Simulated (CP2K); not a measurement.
# GFN2-xTB run of CH5BFNSi (SMILES FC1NB[SiH2]1)

What is the vertical electron affinity of CH5BFNSi at GFN2-xTB? 

The calculation is run with CP2K 2026.2.

1 further run of the same task is left out (it didn't finish).

### 1 Starting point

CH5BFNSi has 10 atoms, charge 0, and is taken as a singlet. As SMILES, `FC1NB[SiH2]1`. The coordinates come from a GFN2-xTB relaxation.

Bond lengths: F1–C2 1.392 Å, C2–N3 1.439 Å, N3–B4 1.383 Å, C2–Si5 1.959 Å, B4–Si5 1.970 Å, C2–H6 1.097 Å, N3–H7 1.012 Å, B4–H8 1.168 Å, Si5–H9 1.466 Å, Si5–H10 1.471 Å. Some angles: F1–C2–N3 110.1°, F1–C2–Si5 115.8°, N3–C2–Si5 90.3°, C2–N3–B4 107.4°, N3–B4–Si5 91.5°, C2–Si5–B4 70.8°, F1–C2–H6 104.9°, N3–C2–H6 112.8°, Si5–C2–H6 122.2°, C2–N3–H7 119.8°.

### 2 A single-point energy at GFN2-xTB

File job.inp:

```
&GLOBAL
  PROJECT_NAME job
  RUN_TYPE ENERGY
  PRINT_LEVEL MEDIUM
&END GLOBAL

&FORCE_EVAL
  METHOD QUICKSTEP
  &DFT
    CHARGE 0
    MULTIPLICITY 1
    &QS
      METHOD XTB
      EPS_DEFAULT 1.0E-10
      &XTB
        GFN_TYPE TBLITE
        &TBLITE
          METHOD GFN2
        &END TBLITE
        CHECK_ATOMIC_CHARGES F
      &END XTB
    &END QS
    &POISSON
      PERIODIC NONE
      POISSON_SOLVER ANALYTIC
    &END POISSON
    &SCF
      SCF_GUESS ATOMIC
      EPS_SCF 1.0E-06
      MAX_SCF 150
      ADDED_MOS 8
      &DIAGONALIZATION
        ALGORITHM STANDARD
      &END DIAGONALIZATION
      &MIXING
        METHOD DIRECT_P_MIXING
        ALPHA 0.4
      &END MIXING
      &SMEAR ON
        METHOD FERMI_DIRAC
        ELECTRONIC_TEMPERATURE [K] 300
      &END SMEAR
    &END SCF
    &PRINT
      &MOMENTS
        PERIODIC F
        REFERENCE COM
        MAX_MOMENT 1
      &END MOMENTS
      &MO ON
        ENERGIES T
        OCCUPATION_NUMBERS T
        NDIGITS 6
        &EACH
          QS_SCF 0
        &END EACH
        ADD_LAST NUMERIC
      &END MO
      &HIRSHFELD OFF
      &END HIRSHFELD
    &END PRINT
  &END DFT
  &SUBSYS
    &CELL
      ABC [angstrom] 15.4 16.3 16.1
      PERIODIC NONE
    &END CELL
    &COORD
      F      7.992100     7.255020    10.119875
      C      8.382760     7.825040     8.911645
      N      8.239680     6.869700     7.845075
      B      7.303820     7.373820     6.960235
      Si     7.063710     8.993340     8.055265
      H      9.423690     8.134470     9.069295
      H      8.762890     6.003650     7.872435
      H      6.975570     6.830640     5.980125
      H      5.976310     9.231960     9.009595
      H      7.693160    10.296350     7.788515
    &END COORD
  &END SUBSYS
&END FORCE_EVAL
```

The run is started by

```
$ OMP_NUM_THREADS=1 cp2k.psmp -i job.inp -o job.out
```

The log of the run, shortened:

```text
CP2K| version string:                                       CP2K version 2026.2
[...]
 GLOBAL| Method name                                                        CP2K
[...]
 GLOBAL| Run type                                                         ENERGY
[...]
                             - Atoms:                                         10
[...]
                             - Spherical basis functions:                     30
[...]
 Number of electrons:                                                         28
[...]
  *** SCF run converged in    16 steps ***
[...]
  Fermi energy:                                                -0.27131235014517
[...]
 TB_DIPOLE| Moment [Debye]         -0.68146855       1.31844983      -2.71473537
 TB_DIPOLE| Derivative [a.u.]       0.00000000       0.00000000       0.00000000
[...]
 ENERGY| Total FORCE_EVAL ( QS ) energy [hartree]            -15.299801892617054
[...]
```

Wall time 0.28 s (1 thread of Arm Neoverse V1, shared host).

### 3 The doublet anion

File calc.inp:

```
&FORCE_EVAL
  METHOD QS
  &DFT
    CHARGE -1
    MULTIPLICITY 2
    UKS T
    &QS
      METHOD XTB
      EPS_DEFAULT 1.0E-10
      &XTB
        GFN_TYPE TBLITE
        &TBLITE
          METHOD GFN2
        &END TBLITE
        CHECK_ATOMIC_CHARGES F
      &END XTB
    &END QS
    ! cluster boundary conditions
    &POISSON
      PERIODIC NONE
      POISSON_SOLVER ANALYTIC
    &END POISSON
    &SCF
      SCF_GUESS ATOMIC
      EPS_SCF 1.0E-06
      MAX_SCF 150
      ADDED_MOS 2
      &DIAGONALIZATION
        ALGORITHM STANDARD
      &END DIAGONALIZATION
      &MIXING
        METHOD DIRECT_P_MIXING
        ALPHA 0.4
      &END MIXING
      &SMEAR ON
        METHOD FERMI_DIRAC
        ELECTRONIC_TEMPERATURE [K] 300
      &END SMEAR
    &END SCF
    &PRINT
      &MOMENTS
        PERIODIC F
        REFERENCE COM
        MAX_MOMENT 1
      &END MOMENTS
      &MO ON
        ENERGIES T
        OCCUPATION_NUMBERS T
        NDIGITS 6
        &EACH
          QS_SCF 0
        &END EACH
        ADD_LAST NUMERIC
      &END MO
      &HIRSHFELD OFF
      &END HIRSHFELD
    &END PRINT
  &END DFT
  &SUBSYS
    &CELL
      ABC [angstrom] 15.4 16.3 16.1
      PERIODIC NONE
    &END CELL
    &COORD
      F      7.992100     7.255020    10.119875
      C      8.382760     7.825040     8.911645
      N      8.239680     6.869700     7.845075
      B      7.303820     7.373820     6.960235
      Si     7.063710     8.993340     8.055265
      H      9.423690     8.134470     9.069295
      H      8.762890     6.003650     7.872435
      H      6.975570     6.830640     5.980125
      H      5.976310     9.231960     9.009595
      H      7.693160    10.296350     7.788515
    &END COORD
  &END SUBSYS
&END FORCE_EVAL
&GLOBAL
  PROJECT_NAME calc
  RUN_TYPE ENERGY
  PRINT_LEVEL MEDIUM
&END GLOBAL
```

The run is started by

```
$ OMP_NUM_THREADS=1 cp2k.psmp calc.inp > calc.out
```

The log of the run, shortened:

```text
CP2K| version string:                                       CP2K version 2026.2
[...]
 GLOBAL| Method name                                                        CP2K
[...]
 GLOBAL| Run type                                                         ENERGY
[...]
                             - Atoms:                                         10
[...]
                             - Spherical basis functions:                     30
[...]
 Number of electrons:                                                         15
[...]
  *** SCF run converged in    19 steps ***
[...]
  Fermi energy:                                                 0.01462349253003
[...]
 TB_DIPOLE| Moment [Debye]         -0.16781189       0.31513238      -0.49301893
 TB_DIPOLE| Derivative [a.u.]       0.00000000       0.00000000       0.00000000
[...]
 ENERGY| Total FORCE_EVAL ( QS ) energy [hartree]            -15.414570638246024
[...]
```

Run time: 0.32 s. Hardware: 1 thread of Arm Neoverse V1, shared host.

### 4 Outcome

Level: GFN2-xTB.

```
                                                   quantity         value
                             singlet CH5BFNSi: total energy  -15.29980 Eh
singlet CH5BFNSi: dipole moment (from atomic charges alone)        3.09 D
                              singlet CH5BFNSi: HOMO energy     -10.10 eV
                              singlet CH5BFNSi: LUMO energy      -6.49 eV
                            singlet CH5BFNSi: HOMO–LUMO gap       3.61 eV
                                doublet anion: total energy  -15.41457 Eh
          doublet anion: HOMO energy (highest over α and β)       0.21 eV
           doublet anion: LUMO energy (lowest over α and β)       0.59 eV
          vertical electron affinity (to the doublet anion)      3.123 eV
```

At fixed nuclei the extra electron is bound by 3.12 eV (301 kJ/mol). A minimal valence basis can't be trusted even for the sign of an electron affinity. No empirical shift is applied, and without it xTB methods put this difference several eV too high. The dipole (singlet CH5BFNSi) comes from point charges on the atoms alone, without atomic dipoles, so it is partial. 
